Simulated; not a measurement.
# Ga2W: candidate structures, part 4 of 4

Which of 2 starting structures gives the lowest energy for Ga2W? Each is relaxed alike.

DFT PBE, scalar-relativistic, plane waves, PAW. Earlier steps stand in the parts before.

## 7. The relaxation (candidate B)

Contents of input.yaml:

```yaml
crystal:
  lattice:
    - [4.5057442506, 0.0, 0.0]
    - [-2.2528721253, 3.902088984, 0.0]
    - [0.0, 0.0, 2.6427624037]
  atoms:
    - { symbol: Ga, position: [0.3333333333, 0.6666666667, 0.5] }
    - { symbol: Ga, position: [0.6666666667, 0.3333333333, 0.5] }
    - { symbol: W, position: [0.0, 0.0, 0.0] }
basis:
  ecutwfc: 420
kpoints:
  mp_grid: { grid: [12, 12, 18] }
hamiltonian:
  xc: pbe
scf:
  occupations: { method: gaussian, width: 0.1 }
output:
  forces: true
  stress: true
  eigenvalues: true
  write_density: true
  write_potential: true
  elf: true
  volumetric_format: npy
relax:
  adjacent_minimum: "off"
  f_tol: 0.01
  max_steps: 80
  cell: { stress_tol: 0.05 }
```

Started as:

```console
> dft run input.yaml --threads 1 --pin off --max-ram 2560MiB --backend cpu --events-out ev --progress --plain --runs-dir out
```

Standard output:

```text
Warning: RAYON_NUM_THREADS=1 ignored (pool sized by the plan → 1); use --threads N
[... 9 set-up lines as earlier in the session ...]
Crystal: 3 atoms, lattice volume = 46.465 Å³
Basis set: ecut = 420 eV, 927 PW (Γ), exchange–correlation on 64×64×36 points (8 copies of the dense FFT grid, shifted against one another)
Bands: 24, of which v1, the nominal top of the filled ones, is band 20 counted from 1 (19 counted from 0)
[... 2 set-up lines as earlier in the session ...]
k-points: 190 of 2592
[... 8 set-up lines as earlier in the session ...]
SCF iter   1: F=—  HF=-17950.023230 eV  |F-HF|=—  |Δ(HF+E_count)|=         —  Δρ=7.17e-3  dr2=3.32e-2  ethr=1.77e-3  ⟨swp⟩=5.3  Hψ=19658  notcnv=0
preconditioner: auto → none  [metal: Δε(μ)=0.017 eV  Ē_g=13.356 eV  σ=0.100 eV  W_gap=0.09  n_scr=8 (ndim 8)  ℏωp=30.8 eV  f_vac=0.000  D(μ)=1.59/eV (n_scr^D=8)  sad-step TF]
SCF iter   2: F=—  HF=-17950.018950 eV  |F-HF|=—  |Δ(HF+E_count)|=   4.28e-3  Δρ=4.43e-3  dr2=1.42e-2  ethr=8.31e-5  ⟨swp⟩=1.0  Hψ=6080  notcnv=0
SCF iter   3: F=—  HF=-17950.016010 eV  |F-HF|=—  |Δ(HF+E_count)|=   2.94e-3  Δρ=6.43e-4  dr2=1.35e-4  ethr=3.55e-5  ⟨swp⟩=2.0  Hψ=5350  notcnv=0
SCF iter   4: F=—  HF=-17950.015922 eV  |F-HF|=—  |Δ(HF+E_count)|=   8.78e-5  Δρ=3.31e-4  dr2=2.28e-5  ethr=3.36e-7  ⟨swp⟩=2.0  Hψ=7993  notcnv=0
SCF iter   5: F=—  HF=-17950.015888 eV  |F-HF|=—  |Δ(HF+E_count)|=   3.42e-5  Δρ=8.32e-5  dr2=1.74e-6  ethr=5.70e-8  ⟨swp⟩=2.0  Hψ=7156  notcnv=0
SCF iter   6: F=-17950.015888 eV  HF=-17950.015888 eV  |F-HF|=4.33e-8  |Δ(HF+E_count)|=   3.55e-7  Δρ=1.98e-5  dr2=5.59e-8  ethr=2.50e-10  ⟨swp⟩=7.0  Hψ=33287  notcnv=0
SCF 1 converged in 6 iterations: F = -17950.015888 eV  dr2 = 5.59e-8
relax step   1: F+E_penalty+E_count = -17950.01588848 eV  Δ(F+E_penalty+E_count) = +0.000e0 eV  max|allowed force component| = 3.585e-17 eV/Å  Δτ_max = 0.0000 Å  P = +0.271 GPa  Ω = 46.465 Å³  (6 SCF iters, dr2 threshold 1.00e-7 eV, accepted)
Crystal: 3 atoms, lattice volume = 46.560 Å³
[... 2 set-up lines as earlier in the session ...]
iter 1 solved again at ethr=3.99e-7 eV; its pass at ethr=3.10e-3 eV (dr2=1.60e-4 eV) is discarded
SCF iter   1: F=—  HF=-17950.017330 eV  |F-HF|=—  |Δ(HF+E_count)|=         —  Δρ=8.17e-4  dr2=2.86e-4  ethr=3.99e-7  ⟨swp⟩=2.6  Hψ=23369  notcnv=0
eigensolver tolerance schedule calibrated: the retry pair's looser diagonalisation under-reported the residual by θ = 0.44 (0.11/decade); ethr = c·dr2/N_el runs at the constant in force after the calibration composes with the one it found (an armed cap, an earlier calibration), c = 7.8e-2
preconditioner: auto → none  [metal: Δε(μ)=0.008 eV  Ē_g=13.406 eV  σ=0.100 eV  W_gap=0.04  n_scr=8 (ndim 8)  ℏωp=30.8 eV  f_vac=0.000  D(μ)=1.64/eV (n_scr^D=8)]
SCF iter   2: F=—  HF=-17950.017240 eV  |F-HF|=—  |Δ(HF+E_count)|=   8.94e-5  Δρ=2.90e-4  dr2=2.35e-5  ethr=3.99e-7  ⟨swp⟩=2.0  Hψ=7983  notcnv=0
SCF iter   3: F=—  HF=-17950.017238 eV  |F-HF|=—  |Δ(HF+E_count)|=   2.49e-6  Δρ=6.66e-5  dr2=9.20e-7  ethr=4.57e-8  ⟨swp⟩=2.8  Hψ=8312  notcnv=0
iter 4 did not close the SCF: its close was put off for the readings that it lacked (scf_convergence_deferred on its scf_iter line)
SCF iter   4: F=-17950.017238 eV  HF=-17950.017238 eV  |F-HF|=2.39e-7  |Δ(HF+E_count)|=   1.91e-7  Δρ=2.39e-5  dr2=1.35e-7  ethr=1.79e-9  ⟨swp⟩=2.0  Hψ=7605  notcnv=0
iter 5 did not close the SCF: its close was put off for the readings that it lacked (scf_convergence_deferred on its scf_iter line)
SCF iter   5: F=-17950.017238 eV  HF=-17950.017238 eV  |F-HF|=1.54e-9  |Δ(HF+E_count)|=   7.68e-8  Δρ=4.85e-6  dr2=3.62e-9  ethr=2.63e-10  ⟨swp⟩=2.0  Hψ=7524  notcnv=0
SCF iter   6: F=-17950.017238 eV  HF=-17950.017238 eV  |F-HF|=7.28e-12  |Δ(HF+E_count)|=   2.30e-9  Δρ=5.78e-7  dr2=4.50e-11  ethr=7.04e-12  ⟨swp⟩=4.9  Hψ=26320  notcnv=0
SCF 2 converged in 6 iterations: F = -17950.017238 eV  dr2 = 4.50e-11
relax step   2: F+E_penalty+E_count = -17950.01723799 eV  Δ(F+E_penalty+E_count) = -1.350e-3 eV  max|allowed force component| = 3.701e-17 eV/Å  Δτ_max = 0.0000 Å  P = -0.330 GPa  Ω = 46.560 Å³  energy of the carried Pulay correction = -4.816e-5 eV  (6 SCF iters, dr2 threshold 3.00e-7 eV, accepted)
Crystal: 3 atoms, lattice volume = 46.442 Å³
iter 1 solved again at ethr=2.05e-8 eV; its pass at ethr=3.10e-3 eV (dr2=8.22e-6 eV) is discarded
SCF iter   1: F=—  HF=-17950.017409 eV  |F-HF|=—  |Δ(HF+E_count)|=         —  Δρ=1.13e-4  dr2=9.63e-6  ethr=2.05e-8  ⟨swp⟩=2.3  Hψ=21961  notcnv=0
preconditioner: auto → none  [metal: Δε(μ)=0.011 eV  Ē_g=13.422 eV  σ=0.100 eV  W_gap=0.06  n_scr=8 (ndim 8)  ℏωp=30.8 eV  f_vac=0.000  D(μ)=1.64/eV (n_scr^D=8)]
SCF iter   2: F=—  HF=-17950.017396 eV  |F-HF|=—  |Δ(HF+E_count)|=   1.37e-5  Δρ=4.30e-5  dr2=3.68e-7  ethr=2.05e-8  ⟨swp⟩=2.1  Hψ=5709  notcnv=0
iter 3 did not close the SCF: its close was put off for the readings that it lacked (scf_convergence_deferred on its scf_iter line)
SCF iter   3: F=-17950.017396 eV  HF=-17950.017396 eV  |F-HF|=5.20e-8  |Δ(HF+E_count)|=   2.41e-8  Δρ=1.76e-5  dr2=7.39e-8  ethr=9.20e-10  ⟨swp⟩=2.0  Hψ=6945  notcnv=0
iter 4 did not close the SCF: its close was put off for the readings that it lacked (scf_convergence_deferred on its scf_iter line)
SCF iter   4: F=-17950.017396 eV  HF=-17950.017396 eV  |F-HF|=4.35e-9  |Δ(HF+E_count)|=   7.93e-9  Δρ=6.71e-6  dr2=9.99e-9  ethr=1.85e-10  ⟨swp⟩=2.0  Hψ=7410  notcnv=0
iter 5 did not close the SCF: its close was put off for the readings that it lacked (scf_convergence_deferred on its scf_iter line)
SCF iter   5: F=-17950.017396 eV  HF=-17950.017396 eV  |F-HF|=1.71e-10  |Δ(HF+E_count)|=   1.42e-9  Δρ=1.51e-6  dr2=4.70e-10  ethr=2.50e-11  ⟨swp⟩=2.0  Hψ=7273  notcnv=0
SCF iter   6: F=-17950.017396 eV  HF=-17950.017396 eV  |F-HF|=0.00e0  |Δ(HF+E_count)|=  9.82e-11  Δρ=1.82e-7  dr2=5.27e-12  ethr=1.17e-12  ⟨swp⟩=4.5  Hψ=24450  notcnv=0
SCF 3 converged in 6 iterations: F = -17950.017396 eV  dr2 = 5.27e-12
relax step   3: F+E_penalty+E_count = -17950.01739561 eV  Δ(F+E_penalty+E_count) = -1.576e-4 eV  max|allowed force component| = 4.626e-18 eV/Å  Δτ_max = 0.0000 Å  P = +0.084 GPa  Ω = 46.442 Å³  energy of the carried Pulay correction = +5.903e-6 eV  (6 SCF iters, dr2 threshold 3.00e-7 eV, accepted)
Crystal: 3 atoms, lattice volume = 46.469 Å³
iter 1 solved again at ethr=2.37e-9 eV; its pass at ethr=3.10e-3 eV (dr2=9.46e-7 eV) is discarded
SCF iter   1: F=—  HF=-17950.017404 eV  |F-HF|=—  |Δ(HF+E_count)|=         —  Δρ=3.64e-5  dr2=1.01e-6  ethr=2.37e-9  ⟨swp⟩=2.2  Hψ=21788  notcnv=0
preconditioner: auto → none  [metal: Δε(μ)=0.012 eV  Ē_g=13.421 eV  σ=0.100 eV  W_gap=0.07  n_scr=8 (ndim 8)  ℏωp=30.8 eV  f_vac=0.000  D(μ)=1.64/eV (n_scr^D=8)]
SCF iter   2: F=—  HF=-17950.017392 eV  |F-HF|=—  |Δ(HF+E_count)|=   1.20e-5  Δρ=1.32e-5  dr2=4.36e-8  ethr=2.37e-9  ⟨swp⟩=2.4  Hψ=6353  notcnv=0
iter 3 did not close the SCF: its close was put off for the readings that it lacked (scf_convergence_deferred on its scf_iter line)
SCF iter   3: F=-17950.017392 eV  HF=-17950.017392 eV  |F-HF|=8.38e-9  |Δ(HF+E_count)|=   6.80e-9  Δρ=4.61e-6  dr2=6.92e-9  ethr=1.09e-10  ⟨swp⟩=2.0  Hψ=7003  notcnv=0
iter 4 did not close the SCF: its close was put off for the readings that it lacked (scf_convergence_deferred on its scf_iter line)
SCF iter   4: F=-17950.017392 eV  HF=-17950.017392 eV  |F-HF|=1.16e-10  |Δ(HF+E_count)|=   2.53e-9  Δρ=1.97e-6  dr2=6.92e-10  ethr=1.73e-11  ⟨swp⟩=2.0  Hψ=7569  notcnv=0
iter 5 did not close the SCF: its close was put off for the readings that it lacked (scf_convergence_deferred on its scf_iter line)
SCF iter   5: F=-17950.017392 eV  HF=-17950.017392 eV  |F-HF|=3.64e-12  |Δ(HF+E_count)|=  2.69e-10  Δρ=2.92e-7  dr2=1.40e-11  ethr=1.73e-12  ⟨swp⟩=2.6  Hψ=6123  notcnv=0
SCF iter   6: F=-17950.017392 eV  HF=-17950.017392 eV  |F-HF|=3.64e-12  |Δ(HF+E_count)|=  7.28e-12  Δρ=1.82e-8  dr2=8.47e-14  ethr=1.00e-12  ⟨swp⟩=4.2  Hψ=20441  notcnv=0
SCF 4 converged in 6 iterations: F = -17950.017392 eV  dr2 = 8.47e-14
relax step   4: F+E_penalty+E_count = -17950.01739171 eV  Δ(F+E_penalty+E_count) = +3.897e-6 eV  max|allowed force component| = 1.927e-18 eV/Å  Δτ_max = 0.0000 Å  P = +0.000 GPa  Ω = 46.469 Å³  energy of the carried Pulay correction = -6.344e-6 eV  (6 SCF iters, accepted)
[... 1 set-up line as earlier in the session ...]
iter 1 solved again at ethr=8.41e-9 eV; its pass at ethr=3.10e-3 eV (dr2=3.36e-6 eV) is discarded
SCF iter   1: F=—  HF=-17950.017367 eV  |F-HF|=—  |Δ(HF+E_count)|=         —  Δρ=1.73e-4  dr2=2.92e-7  ethr=8.41e-9  ⟨swp⟩=3.7  Hψ=32354  notcnv=0
preconditioner: auto → none  [metal: Δε(μ)=0.012 eV  Ē_g=13.420 eV  σ=0.100 eV  W_gap=0.07  n_scr=8 (ndim 8)  ℏωp=30.8 eV  f_vac=0.000  D(μ)=1.64/eV (n_scr^D=8)]
SCF iter   2: F=—  HF=-17950.017385 eV  |F-HF|=—  |Δ(HF+E_count)|=   1.76e-5  Δρ=8.65e-5  dr2=7.28e-8  ethr=7.30e-10  ⟨swp⟩=1.0  Hψ=4562  notcnv=0
SCF iter   3: F=—  HF=-17950.017393 eV  |F-HF|=—  |Δ(HF+E_count)|=   8.64e-6  Δρ=4.65e-7  dr2=7.92e-11  ethr=1.82e-10  ⟨swp⟩=1.0  Hψ=4560  notcnv=0
iter 4 did not close the SCF: its close was put off for the readings that it lacked (scf_convergence_deferred on its scf_iter line)
SCF iter   4: F=-17950.017393 eV  HF=-17950.017393 eV  |F-HF|=0.00e0  |Δ(HF+E_count)|=  8.73e-11  Δρ=1.54e-7  dr2=4.93e-12  ethr=1.00e-12  ⟨swp⟩=2.5  Hψ=7706  notcnv=0
iter 5 did not close the SCF: its close was put off for the readings that it lacked (scf_convergence_deferred on its scf_iter line)
SCF iter   5: F=-17950.017393 eV  HF=-17950.017393 eV  |F-HF|=0.00e0  |Δ(HF+E_count)|=    0.00e0  Δρ=6.86e-8  dr2=1.24e-12  ethr=1.00e-12  ⟨swp⟩=1.0  Hψ=4560  notcnv=0
iter 6 did not close the SCF: its close was put off for the readings that it lacked (scf_convergence_deferred on its scf_iter line)
SCF iter   6: F=-17950.017393 eV  HF=-17950.017393 eV  |F-HF|=0.00e0  |Δ(HF+E_count)|=    0.00e0  Δρ=2.14e-8  dr2=8.67e-14  ethr=1.00e-12  ⟨swp⟩=1.0  Hψ=4560  notcnv=0
iter 7 did not close the SCF: its close was put off for the readings that it lacked (scf_convergence_deferred on its scf_iter line)
SCF iter   7: F=-17950.017393 eV  HF=-17950.017393 eV  |F-HF|=0.00e0  |Δ(HF+E_count)|=    0.00e0  Δρ=7.86e-9  dr2=1.77e-14  ethr=1.00e-12  ⟨swp⟩=1.0  Hψ=4560  notcnv=0
SCF iter   8: F=-17950.017393 eV  HF=-17950.017393 eV  |F-HF|=0.00e0  |Δ(HF+E_count)|=    0.00e0  Δρ=1.32e-9  dr2=5.03e-16  ethr=1.00e-12  ⟨swp⟩=3.0  Hψ=15984  notcnv=0
SCF 5 converged in 8 iterations: F = -17950.017393 eV  dr2 = 5.03e-16
relax step   5: F+E_penalty+E_count = -17950.01739320 eV  Δ(F+E_penalty+E_count) = -1.491e-6 eV  max|allowed force component| = 4.240e-18 eV/Å  Δτ_max = 0.0000 Å  P = -0.000 GPa  Ω = 46.469 Å³  stress off target by 2.75e-3 GPa  SCF on the basis re-selected at this cell (its energy is not comparable with the rows above)  (8 SCF iters)
basis re-selected at this cell: Δ(F+E_penalty+E_count) = -1.491e-6 eV, ΔP = -0.000 GPa vs the last step (what re-selecting the basis moved, of the pressure what is left beyond the Pulay correction that the steps carried, after the strain that the cell walked since its last selection, with what the two solves' SCF thresholds leave and, on support functions, any second-order correction that the steps lacked; it is no measure of the basis error at this ecutwfc). This SCF's stress stands 2.75e-3 GPa from its target on what of the cell is left free (relax.cell.stress_tol is 5.00e-2 GPa) and its largest allowed force component is 4.24e-18 eV/Å (relax.f_tol is 1.00e-2 eV/Å): within both
SCF converged after 8 iterations
Free energy (F): -17950.017393 eV
Harris-Foulkes:  -17950.017393 eV  (|F-HF|=0.00e0)
Internal energy: -17950.009208 eV  (E = F + TS)
E sigma→0 (E₀):  -17950.013301 eV
Entropy (-TS):   -0.008185 eV (-2.728 meV/atom)
Fermi energy:    16.200867 eV
--- Per-component energies (eV) ---
  E_band       = -83.216183
  E_kinetic    = 682.880958
  E_local      = -3870.152793  (includes V_loc(G=0)·N_el)
  E_nonlocal   = 851.369651
  E_hartree    = 1778.394486
  E_xc         = -405.389427
  E_vxc        = -355.413378  (∫ρ·V_xc dr)
  E_paw        = -12540.989037  (= ΣΔE_a)
  E_vpaw       = -948.689283  (= ΣTr[D̂ρ^β])
  E_aug_tail   = -0.000308  (compensation charges beyond the density's cutoff)
  E_ewald      = -4446.122737
  E_smearing   = -0.008185  (= −TS)
  E_closure    = 0.000000  (closes the sum)
  Σ components = -17950.017393   (vs F -17950.017393, Δ=0.00e0)
--- Forces (eV/Å), atoms counted from 1 ---
  atom   1  Ga     0.00000000     0.00000000     0.00000000
  atom   2  Ga     0.00000000    -0.00000000     0.00000000
  atom   3  W     -0.00000000     0.00000000     0.00000000
  max |Σ_I F_I| component: 1.16e-18 eV/Å
--- Stress (GPa, compression-positive) ---
        0.001307       0.000000       0.000000
        0.000000       0.001307       0.000000
        0.000000       0.000000      -0.002753
  P = ⅓ Tr σ = -0.0000 GPa (-0.000 kbar)
--- Band table (eV; the first three rows and the last of 190) ---
  k-point 0: bands = ["-57.8626", "-22.1372", "-22.1372", "-21.5477", "0.6676", "0.8724", "0.9774", "0.9774", "1.0964", "1.0964", "1.1227", "1.1227", "1.2536", "1.2536", "4.0544", "11.6416", "11.6416", "12.2110", "13.1929", "16.8532", "16.8532", "18.7768", "18.7768", "20.9368"]
  k-point 1: bands = ["-57.8601", "-22.1332", "-22.1332", "-21.5849", "0.6806", "0.8890", "0.9780", "0.9780", "1.0965", "1.0965", "1.1136", "1.1136", "1.2481", "1.2481", "4.1285", "11.7091", "11.7091", "12.3698", "13.2492", "16.5953", "16.5953", "19.0053", "19.0053", "20.9140"]
  k-point 2: bands = ["-57.8526", "-22.1215", "-22.1215", "-21.6910", "0.7177", "0.9371", "0.9793", "0.9793", "1.0880", "1.0880", "1.0970", "1.0970", "1.2323", "1.2323", "4.3496", "11.9098", "11.9098", "12.8296", "13.4191", "16.0263", "16.0263", "19.5049", "19.5049", "20.8362"]
  k-point 189: bands = ["-57.7762", "-22.6973", "-22.0048", "-22.0048", "0.7717", "0.8299", "0.9448", "0.9448", "0.9911", "0.9911", "1.1031", "1.3397", "1.3397", "1.3537", "10.1111", "10.1111", "12.8161", "12.8161", "14.4828", "15.6383", "17.0893", "17.0893", "17.6110", "17.6110"]
--- Relaxed structure (4 steps of the walk, 4 accepted, 1 SCFs on fresh bases) ---
  F+E_penalty+E_count = -17950.01739320 eV   max|allowed force component| = 4.240e-18 eV/Å   (the final SCF, on the basis selected at the relaxed cell)
  cell:  # Å, volume = 46.4691 Å³
    - [4.494322509327293, 4.827582932232701e-34, 0.0]
    - [-2.2471612546636464, 3.892197465877661, 0.0]
    - [0.0, 0.0, 2.656472068612755]
  atoms:
    - { symbol: Ga, position: [0.3333333333333333, 0.6666666666666666, 0.49999999999999994] }
    - { symbol: Ga, position: [0.6666666666666665, 0.3333333333333333, 0.49999999999999994] }
    - { symbol: W, position: [3.4313597747555504e-35, 1.4010014678438984e-35, 0.0] }
```

Wall time 77 s (1 thread of Arm Neoverse V1, shared host); peak memory 0.47 GiB.

Relaxation path:

```
step  E - E(step 1) (eV/cell)  largest force component (eV/Å)  pressure (GPa)  volume (Å³)
   1                   0.0000                          0.0000            0.27        46.46
   2                  -0.0013                          0.0000           -0.33        46.56
   3                  -0.0015                          0.0000            0.08        46.44
   4                  -0.0015                          0.0000            0.00        46.47
   5                  -0.0015                          0.0000            0.00        46.47
```

Step 1 is the start. Step 5 repeats the geometry before it on a plane-wave basis chosen anew for that cell, so its energy need not be comparable with the rows above.

|  | before | after | change |
| --- | --- | --- | --- |
| a (Å) | 4.506 | 4.494 | -0.3 % |
| b (Å) | 4.506 | 4.494 | -0.3 % |
| c (Å) | 2.643 | 2.656 | +0.5 % |
| volume (Å³/atom) | 15.49 | 15.49 | 0.0 % |
| shortest distance (Å) | 2.601 | 2.595 | -0.3 % |
| space group (0.01 Å) | P6/mmm | P6/mmm | same |

The run keeps the 24 symmetry operations of the start, so it could not have lowered the symmetry.

Density in a lattice plane of the grid's cell (edges 4.49 and 4.49 Å, at 0.500 of the third edge), which holds Ga.

Ten even steps from ' ' (0.22 e/Å³) to '@' (44.33 e/Å³):
```
                                                
                                                
                                                
                                                
              ..::--::..                        
            ..==%%##--..                        
            --%%@@**::                          
          ..--++==::                            
            ....                                
                                                
                                  ....          
                              ::==++--..        
                            ::**@@%%--          
                          ..--##%%==..          
                          ..::--::..            
                                                
                                                
                                                
                                                
                                                
```
Columns run along the first of these edges and rows up along the second, over one cell in 24 and 20 even steps from the bottom left corner. Atoms in the plane (fractional): Ga at (0.33, 0.67), Ga at (0.67, 0.33).

ELF in the same plane.

Ten even steps from '0' (0.02) to '9' (0.52):
```
887889998655556899987788
878899875544456799987788
788998654434455799988777
899976432112345799988888
999754210001345799999999
997543002101346899999999
875531024102456889998999
765431000024456776666677
654431111344566554445556
654443333455555433334445
665554445566544311113445
777666667765442000013456
899989998865420142013557
999999999864310120034579
999999999754310001245799
888888999754321123467999
777788999755443445689988
888778999765444557899887
888778999865555689998878
888788998876667889988788
```
Columns run along the first of these edges and rows up along the second, over one cell in 24 and 20 even steps from the bottom left corner. Atoms in the plane (fractional): Ga at (0.33, 0.67), Ga at (0.67, 0.33).

Both are smooth fields of the valence electrons: close to the nuclei they are not physical.

The highest ELF values outside the cores: 0.52 beside Ga, off the lines to its neighbours, 1.4 Å from Ga.

## 8. Changed: n_extra_bands 2, preconditioner ldos

Contents of input.yaml:

```yaml
crystal:
  lattice:
    - [4.4943225093, 0.0, 0.0]
    - [-2.2471612547, 3.8921974659, 0.0]
    - [0.0, 0.0, 2.6564720686]
  atoms:
    - { symbol: Ga, position: [0.3333333333, 0.6666666667, 0.5] }
    - { symbol: Ga, position: [0.6666666667, 0.3333333333, 0.5] }
    - { symbol: W, position: [0.0, 0.0, 0.0] }
basis:
  ecutwfc: 420
kpoints:
  mp_grid: { grid: [12, 12, 18] }
hamiltonian:
  xc: pbe
scf:
  occupations: { method: gaussian, width: 0.1 }
  n_extra_bands: 2
  mixing: { preconditioner: ldos }
output:
  forces: true
  eigenvalues: true
  stress: true
```

Started as:

```console
> dft run input.yaml --threads 1 --pin off --max-ram 2560MiB --backend cpu --events-out ev --progress --plain --runs-dir out
```

Standard output, shortened:

```text
Warning: RAYON_NUM_THREADS=1 ignored (pool sized by the plan → 1); use --threads N
scf.n_extra_bands = 2 over 20 filled bands (N_el = 40.0): the run solves 22 bands
[...]
[... 4 set-up lines as earlier in the session ...]
[...]
Crystal: 3 atoms, lattice volume = 46.469 Å³
[...]
Fermi energy:    16.200868 eV
[...]
--- Forces (eV/Å), atoms counted from 1 ---
  atom   1  Ga     0.00000000     0.00000000     0.00000000
  atom   2  Ga    -0.00000000    -0.00000000     0.00000000
  atom   3  W      0.00000000     0.00000000     0.00000000
[...]
--- Stress (GPa, compression-positive) ---
        0.000997       0.000000       0.000000
        0.000000       0.000997       0.000000
        0.000000       0.000000      -0.002665
  P = ⅓ Tr σ = -0.0002 GPa (-0.002 kbar)
--- Band table (eV; the first three rows and the last of 190) ---
[... band rows left out ...]
[...]
```

It took 12 s on 1 thread of Arm Neoverse V1, shared host; peak memory 0.42 GiB.

| run | ending | energy change | pressure (GPa) | gap (eV) | force (eV/Å) | cycles | time |
| --- | --- | --- | --- | --- | --- | --- | --- |
| step 7 | converged | 0 | 0.0 | 0.00 | 0.00 | - | 77 s |
| variant | converged | 0.0 meV/atom | 0.0 | 0.00 | 0.00 | 6 | 12 s |

The changed band count and mixing doesn't alter the result here (within 0.5 meV/atom).

## 9. What came out

What follows sums up all 4 parts.

Formation energies count from the elements, computed with the same settings in runs not shown here.

```
candidate                         start  space group at the end  atoms  volume (Å³/atom)  energy above the lowest (meV/atom)  gap on the mesh (eV)  formation energy (eV/atom)
        B  ThCu2 type (P6/mmm, No. 191)                  P6/mmm      3             15.49                                 0.0                  0.00                      +0.284
        A  TbCd2 type (P6/mmm, No. 191)                  P6/mmm      3             15.50                                 0.0                  0.00                      +0.284
```

What this shows: B and A end within 0.1 meV/atom of each other in the same space group, most likely the same structure. Other structures, not tried here, may lie lower. The lowest formation energy here, +0.28 eV/atom, is positive, so the elements lie lower than the structures tried; another structure of the compound can lie lower. Spin-orbit coupling is left out for W.
